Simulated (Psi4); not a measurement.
**CH5BN2 (SMILES NC1BN1) at SVWN5/cc-pVDZ**

What is the vertical singlet–triplet gap of CH5BN2 at SVWN5/cc-pVDZ? 

Program for the calculation: Psi4 1.11.

1 further run of the same task is left out (set aside as unsound or not needed). Runs told in other sessions of the task aren't counted.

## 1. The structure to begin with

CH5BN2 has 9 atoms, charge 0, and is taken as a singlet. As SMILES, `NC1BN1`. Geometry: relaxed at PBE0-D4/def2-TZVP. This is one conformer, not always the lowest.

Bond lengths: N1–C2 1.431 Å, C2–B3 1.561 Å, C2–N4 1.467 Å, B3–N4 1.341 Å, N1–H5 1.010 Å, N1–H6 1.010 Å, C2–H7 1.092 Å, B3–H8 1.184 Å, N4–H9 1.004 Å. Some angles: N1–C2–B3 121.1°, N1–C2–N4 117.3°, B3–C2–N4 52.5°, C2–B3–N4 60.2°, C2–N4–B3 67.4°, N1–C2–H7 115.1°, B3–C2–H7 121.0°, N4–C2–H7 113.6°, C2–N1–H5 112.4°, C2–N1–H6 112.7°.

## 2. Energy and forces at SVWN5/cc-pVDZ

File ch5bn2.xyz:

```xyz
9
CH5BN2
N      0.142900     1.194400    -0.640600
C     -0.364200    -0.077200    -0.222300
B      0.591200    -1.194100     0.303200
N     -0.130500    -0.469900     1.171500
H      0.784000     1.117400    -1.417000
H     -0.589900     1.842600    -0.892400
H     -1.366400    -0.317200    -0.582700
H      1.414200    -2.039000     0.194700
H     -0.392800    -0.103200     2.068300
```

File run.py:

```python
import psi4

psi4.set_memory(2200000000)
psi4.set_num_threads(1)
psi4.core.set_output_file('psi4.out', False)

with open('ch5bn2.xyz') as f:
    atoms = ''.join(f.readlines()[2:])
molecule = psi4.geometry('0 1\n' + atoms + 'symmetry c1\nno_reorient\nno_com')

options = {'basis': 'cc-pVDZ', 'puream': True, 'e_convergence': 1e-09, 'd_convergence': 1e-08, 'scf_type': 'pk', 'dft_radial_points': 99, 'dft_spherical_points': 590}
psi4.set_options(options)

e_tot, wfn = psi4.gradient('scf', dft_functional={"name": "SVWN5", "x_functionals": {"LDA_X": {}}, "c_functionals": {"LDA_C_VWN": {}}}, return_wfn=True)
psi4.oeprop(wfn, 'WIBERG_LOWDIN_INDICES', 'QUADRUPOLE', 'LOWDIN_CHARGES', title='SCF')
print('gradient / Eh bohr^-1')
print(e_tot.np.round(6))
print(f'energy = {wfn.energy():.10f} Eh')
```

Run with:

```console
$ python run.py
```

psi4.out:

```text
[...]
  Running in c1 symmetry.
[...]
  Nuclear repulsion =  109.448343715886125
[...]
  Multiplicity = 1
[...]
  Nalpha       = 15
  Nbeta        = 15
[...]
    Number of basis functions: 81
[...]
   @RKS iter   1:  -173.37097654178618    2.14895e-01   1.25262e-02 ADIIS/DIIS
[...]
   @RKS iter  13:  -173.88325183640396   -7.67386e-13   1.57464e-09 DIIS
[...]
    Orbital Energies [Eh]
    ---------------------
    Doubly Occupied:
       1A    -13.862736     2A    -13.831888     3A     -9.812148
       4A     -6.413973     5A     -0.846875     6A     -0.766482
       7A     -0.573454     8A     -0.487968     9A     -0.434209
      10A     -0.404796    11A     -0.383901    12A     -0.315540
      13A     -0.250045    14A     -0.230856    15A     -0.189002
[...]
  @RKS Final Energy:  -173.88325183640396
   => Energetics <=
    Nuclear Repulsion Energy =            109.4483437158861250
    One-Electron Energy =                -452.8907595916247715
    Two-Electron Energy =                 193.1975186380623768
    DFT Exchange-Correlation Energy =     -23.6383545987276698
    Empirical Dispersion Energy =           0.0000000000000000
    VV10 Nonlocal Energy =                  0.0000000000000000
    Total Energy =                       -173.8832518364039572
[...]
  -Total Gradient:
     Atom            X                  Y                   Z
    ------   -----------------  -----------------  -----------------
       1       -0.000689614731     0.012678127360    -0.018642748702
       2       -0.008748771023    -0.012704287892     0.001606754340
       3       -0.000723685274     0.000885089955     0.003155560311
       4       -0.001224366340     0.001480678590     0.008610372954
       5       -0.009598624000     0.001395114260     0.011509375272
       6        0.010789546426    -0.009141747618     0.004451385294
       7        0.012699939391     0.004029683587     0.004084348630
       8       -0.006889176989     0.007087232849     0.000507840182
       9        0.004383865793    -0.005712971851    -0.015280670424
[...]
 Multipole Moments:
 ------------------------------------------------------------------------------------
     Multipole            Electronic (a.u.)      Nuclear  (a.u.)        Total (a.u.)
 ------------------------------------------------------------------------------------
 L = 1.  Multiply by 2.5417464519 to convert [e a0] to [Debye]
 Dipole X            :         -1.7324817            1.3354695           -0.3970123
 Dipole Y            :          1.9631921           -1.6281880            0.3350040
 Dipole Z            :         -6.1985640            6.1782706           -0.0202934
 Magnitude           :                                                    0.5198637
 L = 2.  Multiply by 1.3450342976 to convert [e a0^2] to [Debye ang]
 Quadrupole XX       :        -45.7659194           27.8169242          -17.9489952
 Quadrupole XY       :         14.7786159          -15.5611046           -0.7824886
[...]
```

On the terminal:

```text
gradient / Eh bohr^-1
[[-0.00069   0.012678 -0.018643]
 [-0.008749 -0.012704  0.001607]
 [-0.000724  0.000885  0.003156]
 [-0.001224  0.001481  0.00861 ]
 [-0.009599  0.001395  0.011509]
 [ 0.01079  -0.009142  0.004451]
 [ 0.0127    0.00403   0.004084]
 [-0.006889  0.007087  0.000508]
 [ 0.004384 -0.005713 -0.015281]]
energy = -173.8832518364 Eh
```

Wall time 14 s (1 thread of Intel Xeon 6975P-C (Granite Rapids), shared host); peak memory 0.62 GiB.

## 3. The triplet, same level

File job.inp:

```
memory 2.2 GB

molecule geom {
  0 3
  N
  C 1 1.431465
  B 2 1.560899 1 121.14361
  N 3 1.341366 2 60.15119 1 102.25478
  H 1 1.009819 2 112.44766 4 121.88666
  H 1 1.010229 5 108.53045 2 -125.36534
  H 2 1.091739 1 115.08833 5 -100.3457
  H 3 1.184465 4 144.91064 2 176.40044
  H 4 1.003753 3 156.37523 8 11.59516
  symmetry c1
}

set basis cc-pVDZ
set reference uks
set puream true
set e_convergence 1e-09
set d_convergence 1e-08
set scf_type pk
set dft_radial_points 99
set dft_spherical_points 590
set maxiter 100

e_tot = gradient("scf", dft_functional={"name": "SVWN5", "x_functionals": {"LDA_X": {}}, "c_functionals": {"LDA_C_VWN": {}}})
```

Run with:

```console
$ psi4 -n 1 job.inp job.out
```

job.out:

```text
[...]
  Running in c1 symmetry.
[...]
  Nuclear repulsion =  109.448329653300206
[...]
  Multiplicity = 3
[...]
  Nalpha       = 16
  Nbeta        = 14
[...]
    Number of basis functions: 81
[...]
   @UKS iter   1:  -173.09383101571754    4.92040e-01   1.21875e-02 DIIS/ADIIS
[...]
   @UKS iter  17:  -173.69036433903574   -3.76588e-11   8.34248e-09 DIIS
[...]
   @S^2 Observed:                2.002170737E+00
[...]
  @UKS Final Energy:  -173.69036433903574
   => Energetics <=
    Nuclear Repulsion Energy =            109.4483296533002061
    One-Electron Energy =                -451.9636039659188214
    Two-Electron Energy =                 192.4106193692593934
    DFT Exchange-Correlation Energy =     -23.5857093956765205
    Empirical Dispersion Energy =           0.0000000000000000
    VV10 Nonlocal Energy =                  0.0000000000000000
    Total Energy =                       -173.6903643390357388
  UHF NO Occupations:
  HONO-2 :   14  A 1.9995518
  HONO-1 :   15  A 1.0000000
[...]
 Multipole Moments:
 ------------------------------------------------------------------------------------
     Multipole            Electronic (a.u.)      Nuclear  (a.u.)        Total (a.u.)
 ------------------------------------------------------------------------------------
 L = 1.  Multiply by 2.5417464519 to convert [e a0] to [Debye]
 Dipole X            :          0.8889556           -0.5549484            0.3340073
 Dipole Y            :         -0.4718437            1.6361283            1.1642846
 Dipole Z            :          0.8654843           -1.7305423           -0.8650580
 Magnitude           :                                                    1.4884370
[...]
  -Total Gradient:
     Atom            X                  Y                   Z
    ------   -----------------  -----------------  -----------------
       1       -0.016901348262     0.000321591723    -0.038550436389
       2       -0.010137356821    -0.016782991001     0.034051484853
       3        0.063558667183     0.074678223310    -0.019281187021
       4       -0.050106139051    -0.045505085295    -0.000050946512
       5        0.004813325298     0.025938434115     0.008932010408
       6        0.001237173125    -0.028142375874     0.010096241898
       7        0.007549886144    -0.011656033907    -0.008376761295
       8        0.013930430140     0.001525303988    -0.006765807343
       9       -0.013943592116    -0.000377603440     0.019949094383
[...]
```

Run time: 23 s. Hardware: 1 thread of Intel Xeon 6975P-C (Granite Rapids), shared host; peak memory 0.6 GiB.

## 4. What came out

Level: SVWN5/cc-pVDZ.

```
                                        quantity          value
                           singlet: total energy  -173.88325 Eh
                          singlet: dipole moment         1.32 D
                            singlet: HOMO energy       -5.14 eV
                            singlet: LUMO energy       -0.60 eV
                          singlet: HOMO–LUMO gap        4.55 eV
               singlet: largest force on an atom     1.160 eV/Å
                           triplet: total energy  -173.69036 Eh
                          triplet: dipole moment         3.78 D
     triplet: HOMO energy (highest over α and β)       -0.80 eV
                                   triplet: ⟨S²⟩          2.002
               triplet: largest force on an atom     5.139 eV/Å
vertical energy of the triplet above the singlet       5.249 eV
```

At this shape the triplet lies 5.25 eV (506 kJ/mol) above the singlet. The largest force (singlet) is 1.16 eV/Å: the shape isn't a stationary point for this species at this level. With no_com the log's rotational constants are taken about the origin, not the centre of mass, so they aren't the molecule's.
